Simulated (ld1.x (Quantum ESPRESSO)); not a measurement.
# An RRKJ potential for astatine, from input to tests

Aim: build the potential from the settings below, then test how well it stands in for the atom: other configurations, scattering, ghost states and the plane-wave cutoff that it needs.

Program: ld1.x (Quantum ESPRESSO) 7.5. Reference atom: PBEsol, scalar-relativistic, spherical and spin-unpolarised. All values are calculated.

## 1. The atom and the settings

The settings as typed:

* element: astatine (At, Z = 85)
* type: norm-conserving RRKJ (Kleinman–Bylander form)
* frozen core: [Xe] 4f14
* valence charge: 17
* reference configuration: 5d10 6s2 6p4.5 (charge +0.5)
* partial waves: 6s (bound): rc 1.55 bohr; 6p (bound): rc 1.70 bohr; 5d (bound): rc 1.55 bohr
* local potential: all-electron potential smoothed inside 1.15 bohr (lloc = -2)
* core correction: not asked for

The nodes and maxima of the atom's own shells, from an earlier all-electron run, set the scale for the radii.

All-electron outer shells of the reference configuration (PBEsol, scalar-relativistic, ld1.x):

```csv
shell,level (eV),outermost node (bohr),outermost maximum (bohr)
5s,-190.87,0.43,0.74
5p,-121.12,0.46,0.81
5d,-43.93,0.49,0.97
6s,-23.56,0.93,1.70
6p,-10.49,1.07,2.16
```

## 2. The generation run

Input file At.in:

```
 &input
   title='At', zed=85., rel=1, dft='PBESOL', iswitch=3,
   config='[Xe] 4f14 5d10 6s2 6p4.5',
   nld=3, rlderiv=1.85, eminld=-5.0, emaxld=5.0, deld=0.02
 /
 &inputp
   pseudotype=2, tm=.false., lloc=-2, rcloc=1.15,
   nlcc=.false.,
   file_pseudopw='At.UPF', file_wfcaegen='ae.wfc', file_wfcncgen='nc.wfc', file_beta='beta', file_chi='chi'
 /
3
6S  1  0   2.00   0.00  1.55  1.55  0.0
6P  2  1   4.50   0.00  1.70  1.70  0.0
5D  3  2  10.00   0.00  1.55  1.55  0.0
 &test
   configts(1)='5d10 6s2 6p4.5'
 /
```

The run is started by

```bash
$ ld1.x < At.in > At.out
```

Output in At.out (without the banner and most projector matrices):

```text
     Program LD1 v.7.5
     --------------------------- All-electron run ----------------------------

     At
     scalar relativistic calculation

     atomic number is 85.00
     dft =PBESOL   lsd =0 sic =0 latt =0  beta=0.20 tr2=1.0E-14
     Exchange-correlation= PBESOL
                           (   1   4  10   8   0   0   0)
     mesh =1285 r(mesh) = 100.21809 a.u. xmin = -7.00 dx = 0.01250
     1 Ry =  13.60569312 eV, c = 137.03599908

     n l     nl                  e(Ry)          e(Ha)          e(eV)
     1 0     1S 1( 2.00)     -7049.7645     -3524.8822    -95916.9321
     2 0     2S 1( 2.00)     -1278.3222      -639.1611    -17392.4599
     2 1     2P 1( 6.00)     -1087.0040      -543.5020    -14789.4434
     3 0     3S 1( 2.00)      -312.1229      -156.0615     -4246.6491
     3 1     3P 1( 6.00)      -257.8692      -128.9346     -3508.4888
     4 0     4S 1( 2.00)       -73.7296       -36.8648     -1003.1430
     4 1     4P 1( 6.00)       -55.9676       -27.9838      -761.4787
     3 2     3D 1(10.00)      -205.1451      -102.5726     -2791.1418
     5 0     5S 1( 2.00)       -14.0287        -7.0143      -190.8696
     5 1     5P 1( 6.00)        -8.9023        -4.4512      -121.1224
     4 2     4D 1(10.00)       -36.2234       -18.1117      -492.8440
     4 3     4F 1(14.00)       -14.6176        -7.3088      -198.8827
     5 2     5D 1(10.00)        -3.2286        -1.6143       -43.9272
     6 0     6S 1( 2.00)        -1.7318        -0.8659       -23.5623
     6 1     6P 1( 4.50)        -0.7707        -0.3853       -10.4858

     final scf error:  6.0E-16 reached in  26 iterations

     Etot =  -45723.671297 Ry,  -22861.835649 Ha, -622102.240130 eV

     Ekin =   52269.462720 Ry,   26134.731360 Ha,  711162.269468 eV
     Encl = -114591.939189 Ry,  -57295.969594 Ha,-1559102.758969 eV
     Eh   =   17408.985953 Ry,    8704.492976 Ha,  236861.320454 eV
     Exc  =    -810.180781 Ry,    -405.090391 Ha,  -11023.071082 eV

     normalization and overlap integrals

     s(1S/1S) =  1.000000  <r> =   0.0153  <r2> =    0.0003  r(max) =   0.0093
     s(2S/2S) =  1.000000  <r> =   0.0643  <r2> =    0.0049  r(max) =   0.0541
     s(2P/2P) =  1.000000  <r> =   0.0588  <r2> =    0.0042  r(max) =   0.0454
     s(3S/3S) =  1.000000  <r> =   0.1659  <r2> =    0.0315  r(max) =   0.1526
     s(3P/3P) =  1.000000  <r> =   0.1685  <r2> =    0.0330  r(max) =   0.1545
     s(4S/4S) =  1.000000  <r> =   0.3633  <r2> =    0.1489  r(max) =   0.3438
     s(4P/4P) =  1.000000  <r> =   0.3886  <r2> =    0.1714  r(max) =   0.3614
     s(3D/3D) =  1.000000  <r> =   0.1528  <r2> =    0.0273  r(max) =   0.1249
     s(5S/5S) =  1.000000  <r> =   0.7882  <r2> =    0.6953  r(max) =   0.7370
     s(5P/5P) =  1.000000  <r> =   0.8949  <r2> =    0.9011  r(max) =   0.8145
     s(4D/4D) =  1.000000  <r> =   0.4065  <r2> =    0.1905  r(max) =   0.3706
     s(4F/4F) =  1.000000  <r> =   0.4178  <r2> =    0.2072  r(max) =   0.3270
     s(5D/5D) =  1.000000  <r> =   1.1223  <r2> =    1.4464  r(max) =   0.9703
     s(6S/6S) =  1.000000  <r> =   1.9362  <r2> =    4.2181  r(max) =   1.7029
     s(6P/6P) =  1.000000  <r> =   2.5424  <r2> =    7.3670  r(max) =   2.1594

     ------------------------ End of All-electron run ------------------------

     --------------------- Generating NC pseudopotential ---------------------

      Generating local potential from pseudized AE potential:
      Matching radius rcloc =   1.1500
      Enforcing V''(0)=0 (lloc=-2)

      Local pseudo, rcloc= 1.142 Estimated cut-off energy=    24.27 Ry

      Wfc   6S  rcut= 1.541  Estimated cut-off energy=       50.83 Ry
      This function has    0 nodes for 0 < r <    1.541

      Wfc   6P  rcut= 1.703  Estimated cut-off energy=       58.01 Ry
      This function has    0 nodes for 0 < r <    1.703

      Wfc   5D  rcut= 1.541  Estimated cut-off energy=      100.22 Ry
      This function has    0 nodes for 0 < r <    1.541

     ------------------- End of pseudopotential generation -------------------

     [... the all-electron block is printed once more ...]


     Computing logarithmic derivative in   1.84710
     Message from routine run_pseudo:
     Warning: convergence not achieved
     Computing logarithmic derivative in   1.84710
     Computing the partial wave expansion
     R is outside the sphere for l=    0 j= 0.00
     R is outside the sphere for l=    1 j= 0.00
     R is outside the sphere for l=    2 j= 0.00

     ---------------------- Testing the pseudopotential ----------------------

     At
     scalar relativistic calculation

     atomic number is 85.00   valence charge is 17.00
     dft =PBESOL   lsd =0 sic =0 latt =0  beta=0.20 tr2=1.0E-14
     mesh =1285 r(mesh) = 100.21809 xmin = -7.00 dx = 0.01250

     n l     nl             e AE (Ry)        e PS (Ry)    De AE-PS (Ry)
     3 2     5D   1(10.00)       -3.22859       -3.22859        0.00001
     1 0     6S   1( 2.00)       -1.73180       -1.73181        0.00001
     2 1     6P   1( 4.50)       -0.77069       -0.77069       -0.00000

     eps = 8.3E-12  iter =201

     Etot =  -45723.671297 Ry,  -22861.835649 Ha, -622102.240130 eV
     Etotps =  -190.176139 Ry,     -95.088069 Ha,   -2587.478187 eV

     Ekin =      96.071622 Ry,      48.035811 Ha,    1307.121006 eV
     Encl =    -432.258844 Ry,    -216.129422 Ha,   -5881.181175 eV
     Ehrt =     156.730945 Ry,      78.365472 Ha,    2132.433137 eV
     Ecxc =     -18.736030 Ry,      -9.368015 Ha,    -254.916675 eV
     Epseu=       8.016168 Ry,       4.008084 Ha,     109.065519 eV

     ---------------------- End of pseudopotential test ----------------------
```

It took 3.5 s on 1 thread of Neoverse-V2, shared host. This counts the later configuration tests of the new file too.

Partial waves on a coarse radial grid (AE all-electron, PS pseudo):

```tsv
r (bohr)	6p AE	6p PS	5d AE	5d PS
0.085	-0.0852	0.0064	0.3814	0.0034
0.170	-0.0629	0.0247	0.0296	0.0260
0.255	0.1831	0.0521	-0.4719	0.0827
0.340	0.2009	0.0846	-0.5423	0.1798
0.425	0.0448	0.1177	-0.2845	0.3146
0.510	-0.1428	0.1477	0.0910	0.4754
0.595	-0.2801	0.1719	0.4495	0.6447
0.680	-0.3422	0.1896	0.7316	0.8033
0.765	-0.3348	0.2021	0.9238	0.9341
0.850	-0.2748	0.2121	1.0333	1.0250
0.935	-0.1811	0.2235	1.0769	1.0712
1.020	-0.0697	0.2404	1.0714	1.0742
1.105	0.0474	0.2661	1.0324	1.0409
1.190	0.1618	0.3022	0.9721	0.9814
1.275	0.2683	0.3486	0.8998	0.9064
1.360	0.3638	0.4033	0.8222	0.8251
1.445	0.4469	0.4625	0.7437	0.7442
1.530	0.5173	0.5216	0.6674	0.6674
1.615	0.5755	0.5760	0.5952	0.5952
1.700	0.6221	0.6221	0.5282	0.5282
1.785	0.6580	0.6580	0.4668	0.4668
1.870	0.6845	0.6845	0.4111	0.4111
1.955	0.7025	0.7025	0.3610	0.3610
2.040	0.7131	0.7131	0.3164	0.3164
2.125	0.7173	0.7173	0.2767	0.2767
2.210	0.7161	0.7161	0.2415	0.2415
```

## 3. Transferability test

Input file At.test.in:

```
 &input
   title='At', zed=85., rel=1, dft='PBESOL', iswitch=2,
   config='[Xe] 4f14 5d10 6s2 6p4.5'
 /
 &test
   file_pseudo='At.UPF', nconf=8,
   configts(1)='5d10 6s2 6p4.5',
   configts(2)='5d10 6s2 6p5',
   configts(3)='5d10 6s2 6p4',
   configts(4)='5d10 6s2 6p3',
   configts(5)='5d10 6s2 6p1',
   configts(6)='5d10 6s1 6p6',
   configts(7)='5d9 6s2 6p5',
   configts(8)='5d10 6s2 6p5.3'
 /
```

The run is started by

```bash
$ ld1.x < At.test.in > At.test.out
```

At.test.out, the pseudopotential blocks, each with the warnings that came before it:

```text
     Warning: convergence not achieved
     ---------------------- Testing the pseudopotential ----------------------

     At
     scalar relativistic calculation

     atomic number is 85.00   valence charge is 17.00
     dft =PBESOL   lsd =0 sic =0 latt =0  beta=0.20 tr2=1.0E-14
     mesh =1285 r(mesh) = 100.21809 xmin = -7.00 dx = 0.01250

     n l     nl             e AE (Ry)        e PS (Ry)    De AE-PS (Ry)
     3 2     5D   1(10.00)       -3.22859       -3.22859        0.00001
     1 0     6S   1( 2.00)       -1.73180       -1.73181        0.00001
     2 1     6P   1( 4.50)       -0.77069       -0.77069       -0.00000

     eps = 1.7E-11  iter =201

     Etot =  -45723.671297 Ry,  -22861.835649 Ha, -622102.240130 eV
     Etotps =  -190.176139 Ry,     -95.088069 Ha,   -2587.478187 eV

     Ekin =      96.071622 Ry,      48.035811 Ha,    1307.121006 eV
     Encl =    -432.258844 Ry,    -216.129422 Ha,   -5881.181175 eV
     Ehrt =     156.730945 Ry,      78.365472 Ha,    2132.433137 eV
     Ecxc =     -18.736030 Ry,      -9.368015 Ha,    -254.916675 eV
     Epseu=       8.016168 Ry,       4.008084 Ha,     109.065519 eV

     ---------------------- End of pseudopotential test ----------------------

     Warning: convergence not achieved
     ---------------------- Testing the pseudopotential ----------------------

     At
     [...]
     n l     nl             e AE (Ry)        e PS (Ry)    De AE-PS (Ry)
     3 2     5D   1(10.00)       -2.91043       -2.90848       -0.00195
     1 0     6S   1( 2.00)       -1.42844       -1.42777       -0.00067
     2 1     6P   1( 5.00)       -0.49190       -0.49153       -0.00037

     eps = 1.8E-10  iter =201

     Etot =  -45723.986014 Ry,  -22861.993007 Ha, -622106.522073 eV
     Etotps =  -190.490916 Ry,     -95.245458 Ha,   -2591.760939 eV
     dEtot_ae =      -0.314717 Ry
     dEtot_ps =      -0.314777 Ry,   Delta E=       0.000059 Ry

     [...]
     ---------------------- End of pseudopotential test ----------------------

     Warning: convergence not achieved
     ---------------------- Testing the pseudopotential ----------------------

     At
     [...]
     n l     nl             e AE (Ry)        e PS (Ry)    De AE-PS (Ry)
     3 2     5D   1(10.00)       -3.56986       -3.57172        0.00186
     1 0     6S   1( 2.00)       -2.05400       -2.05480        0.00081
     2 1     6P   1( 4.00)       -1.06659       -1.06704        0.00045

     eps = 1.8E-10  iter =201

     Etot =  -45723.212856 Ry,  -22861.606428 Ha, -622096.002716 eV
     Etotps =  -189.717358 Ry,     -94.858679 Ha,   -2581.236157 eV
     dEtot_ae =       0.458441 Ry
     dEtot_ps =       0.458781 Ry,   Delta E=      -0.000339 Ry

     [...]
     ---------------------- End of pseudopotential test ----------------------

     Warning: convergence not achieved
     ---------------------- Testing the pseudopotential ----------------------

     At
     [...]
     n l     nl             e AE (Ry)        e PS (Ry)    De AE-PS (Ry)
     3 2     5D   1(10.00)       -4.31064       -4.31487        0.00422
     1 0     6S   1( 2.00)       -2.74430       -2.74659        0.00229
     2 1     6P   1( 3.00)       -1.70040       -1.70162        0.00122

     eps = 1.6E-11  iter =201

     Etot =  -45721.834306 Ry,  -22860.917153 Ha, -622077.246594 eV
     Etotps =  -188.337240 Ry,     -94.168620 Ha,   -2562.458696 eV
     dEtot_ae =       1.836991 Ry
     dEtot_ps =       1.838899 Ry,   Delta E=      -0.001908 Ry

     [...]
     ---------------------- End of pseudopotential test ----------------------

     Warning: convergence not achieved
     ---------------------- Testing the pseudopotential ----------------------

     At
     [...]
     n l     nl             e AE (Ry)        e PS (Ry)    De AE-PS (Ry)
     3 2     5D   1(10.00)       -5.97875       -5.97562       -0.00313
     1 0     6S   1( 2.00)       -4.26301       -4.26441        0.00140
     2 1     6P   1( 1.00)       -3.09449       -3.09281       -0.00168

     eps = 1.5E-10  iter =201

     Etot =  -45717.065710 Ry,  -22858.532855 Ha, -622012.366531 eV
     Etotps =  -183.565086 Ry,     -91.782543 Ha,   -2497.530225 eV
     dEtot_ae =       6.605588 Ry
     dEtot_ps =       6.611053 Ry,   Delta E=      -0.005465 Ry

     [...]
     ---------------------- End of pseudopotential test ----------------------

     Warning: convergence not achieved
     ---------------------- Testing the pseudopotential ----------------------

     At
     [...]
     n l     nl             e AE (Ry)        e PS (Ry)    De AE-PS (Ry)
     3 2     5D   1(10.00)       -3.02396       -3.02828        0.00432
     1 0     6S   1( 1.00)       -1.49801       -1.49913        0.00112
     2 1     6P   1( 6.00)       -0.53752       -0.53784        0.00032

     eps = 4.2E-11  iter =201

     Etot =  -45723.037546 Ry,  -22861.518773 Ha, -622093.617496 eV
     Etotps =  -189.542085 Ry,     -94.771042 Ha,   -2578.851440 eV
     dEtot_ae =       0.633752 Ry
     dEtot_ps =       0.634054 Ry,   Delta E=      -0.000302 Ry

     [...]
     ---------------------- End of pseudopotential test ----------------------

     Warning: convergence not achieved
     ---------------------- Testing the pseudopotential ----------------------

     At
     [...]
     n l     nl             e AE (Ry)        e PS (Ry)    De AE-PS (Ry)
     3 2     5D   1( 9.00)       -3.92776       -3.97638        0.04862  !
     1 0     6S   1( 2.00)       -2.21260       -2.22288        0.01028  !
     2 1     6P   1( 5.00)       -1.16084       -1.16259        0.00175

     eps = 3.1E-11  iter =201

     Etot =  -45720.578958 Ry,  -22860.289479 Ha, -622060.166702 eV
     Etotps =  -187.059097 Ry,     -93.529549 Ha,   -2545.068673 eV
     dEtot_ae =       3.092340 Ry
     dEtot_ps =       3.117042 Ry,   Delta E=      -0.024702 Ry

     [...]
     ---------------------- End of pseudopotential test ----------------------

     Warning: convergence not achieved
     ---------------------- Testing the pseudopotential ----------------------

     At
     [...]
     n l     nl             e AE (Ry)        e PS (Ry)    De AE-PS (Ry)
     3 2     5D   1(10.00)       -2.73239       -2.72934       -0.00305
     1 0     6S   1( 2.00)       -1.25717       -1.25619       -0.00098
     2 1     6P   1( 5.30)       -0.33427       -0.33376       -0.00051

     eps = 4.4E-12  iter =201

     Etot =  -45724.109688 Ry,  -22862.054844 Ha, -622108.204732 eV
     Etotps =  -190.614510 Ry,     -95.307255 Ha,   -2593.442524 eV
     dEtot_ae =      -0.438390 Ry
     dEtot_ps =      -0.438371 Ry,   Delta E=      -0.000019 Ry

     [...]
     ---------------------- End of pseudopotential test ----------------------
```

The tests as a table, with energies relative to 5d10 6s2 6p4.5. A star marks tests that logged a warning.

| valence configuration | charge | ΔE all-electron (eV) | error AE − PS (meV) |
| --- | --- | --- | --- |
| 5d10 6s2 6p5 * | 0 | -4.282 | +0.8 |
| 5d10 6s2 6p4 * | +1 | 6.237 | -4.6 |
| 5d10 6s2 6p3 * | +2 | 24.994 | -26 |
| 5d10 6s2 6p1 * | +4 | 89.874 | -74 |
| 5d10 6s1 6p6 * | 0 | 8.623 | -4.1 |
| 5d9 6s2 6p5 * | +1 | 42.073 | -336 |
| 5d10 6s2 6p5.3 * | -0.3 | -5.965 | -0.3 |

## 4. Scattering by logarithmic derivatives

Taken from the files of the generation run. The phase is arctan(r·u′/u) with u = r·R, unwrapped, with energies in Ry. A pole is an energy at which the radial function vanishes at the test radius. The pseudo phase is shifted by a multiple of π to meet the all-electron one at the reference energy. Levels narrower than the energy grid can be missing from the poles. The last column is the largest difference on the grid between −1 and +1 Ry.

```tsv
channel	radius (bohr)	reference (Ry)	poles AE	poles PS	window around the reference with phases within 0.05 rad (Ry)	largest difference near zero (rad)
s	1.85	-1.73	3.30	2.80	below 4.5	0.010
p	1.85	-0.77	none	-2.67	-2.1 to 0.5	0.055
d	1.85	-3.23	-2.52	-2.52	the whole range	0.002
```

Phases (rad) along the scan:

```tsv
E (Ry)	p AE	p PS	d AE	d PS
-5.00	1.300	4.392	1.177	1.177
-4.48	1.277	4.362	1.049	1.049
-3.96	1.249	4.321	0.624	0.624
-3.44	1.215	4.252	-0.891	-0.891
-2.92	1.172	3.932	-1.442	-1.442
-2.40	1.114	1.226	-1.595	-1.595
-1.88	1.033	1.064	-1.670	-1.670
-1.36	0.913	0.921	-1.720	-1.720
-0.84	0.722	0.722	-1.761	-1.760
-0.32	0.405	0.412	-1.799	-1.799
0.20	-0.070	-0.036	-1.839	-1.838
0.72	-0.561	-0.507	-1.884	-1.883
1.24	-0.902	-0.849	-1.940	-1.937
1.76	-1.107	-1.063	-2.012	-2.008
2.28	-1.235	-1.200	-2.114	-2.108
2.80	-1.321	-1.292	-2.268	-2.258
3.32	-1.382	-1.358	-2.522	-2.501
3.84	-1.428	-1.408	-2.936	-2.898
4.36	-1.464	-1.448	-3.461	-3.415
4.88	-1.494	-1.480	-3.883	-3.848
```

## 5. Cutoff and ghost test in a Bessel basis

A separate test, outside the generator: the pseudo-atom's Hamiltonian at the reference potential is diagonalised in spherical Bessel functions j_l(qr) that vanish at 20 bohr, with q² up to the cutoff.

All-electron valence levels (Ry): 6s -1.7318, 6p -0.7707, 5d -3.2286. The lowest levels of each channel (Ry) by cutoff; the last column sums, over occupied levels, occupation times the distance from the level at 400 Ry. A positive value at high cutoff is not a bound level.

```tsv
cutoff (Ry)	s #1	s #2	p #1	p #2	d #1	f #1	Σ f·Δε (mRy)
8	-1.6548	-0.5033	-0.7351	-0.0820	-0.7327	0.0348	25274.7
12	-2.8671	-1.6393	-0.7661	-0.0841	-1.3142	0.0348	19351.9
18	-6.3134	-1.6831	-0.7987	-0.0861	-2.1114	0.0348	11395.7
21	-7.3641	-1.6972	-0.8145	-0.0872	-2.3959	0.0347	8593.9
30	-8.9299	-1.7226	-1.6351	-0.7397	-2.9172	0.0347	3273.2
40	-9.4727	-1.7313	-2.4957	-0.7688	-3.1770	0.0347	527.1
50	-9.5272	-1.7316	-2.7126	-0.7705	-3.2232	0.0347	56.8
55	-9.5286	-1.7316	-2.7306	-0.7705	-3.2270	0.0347	18.3
60	-9.5286	-1.7318	-2.7365	-0.7706	-3.2283	0.0347	5.3
70	-9.5294	-1.7319	-2.7383	-0.7707	-3.2286	0.0347	1.0
90	-9.5309	-1.7319	-2.7384	-0.7708	-3.2287	0.0347	0.6
400	-9.5315	-1.7320	-2.7390	-0.7708	-3.2287	0.0347	0.0
```

The sum stays within 10 mRy from 60 Ry and within 1 mRy from 70 Ry. The sum leaves out empty levels, which can need more. Ghost test: ghost states, bound below the all-electron valence or empty levels of the same l: s at -129.7 eV, p at -37.3 eV.

## 6. Outcome

```
                                                quantity                                                      value
               cutoffs for 10 and 1 mRy, occupied levels                                            60 Ry and 70 Ry
                                            bound ghosts                            s at -129.68 eV, p at -37.27 eV
                            largest test error (AE − PS)  -336 meV, for 5d9 6s2 6p5 (one of 8 tests with a warning)
largest phase difference near zero energy, channels read                                                  0.055 rad
```

A bound ghost (s, p) makes it unfit for use: electrons can fall into a state that the atom doesn't have. By total energies transferability is poor: the largest error is 336 meV on 42.1 eV, for 5d9 6s2 6p5. By its cutoff, 60 Ry for the looser tolerance, it is of middling hardness. The slowest occupied level is 5d: taken alone it needs 60 Ry to come within 1 mRy, against 45 Ry for 6p. Of the channels read, p scatters worst near zero energy, by up to 0.06 rad. The pseudo curves have a pole with no partner nearby in the atom's: p at -2.67 Ry. These are tests on the free atom; a crystal test is still owed.
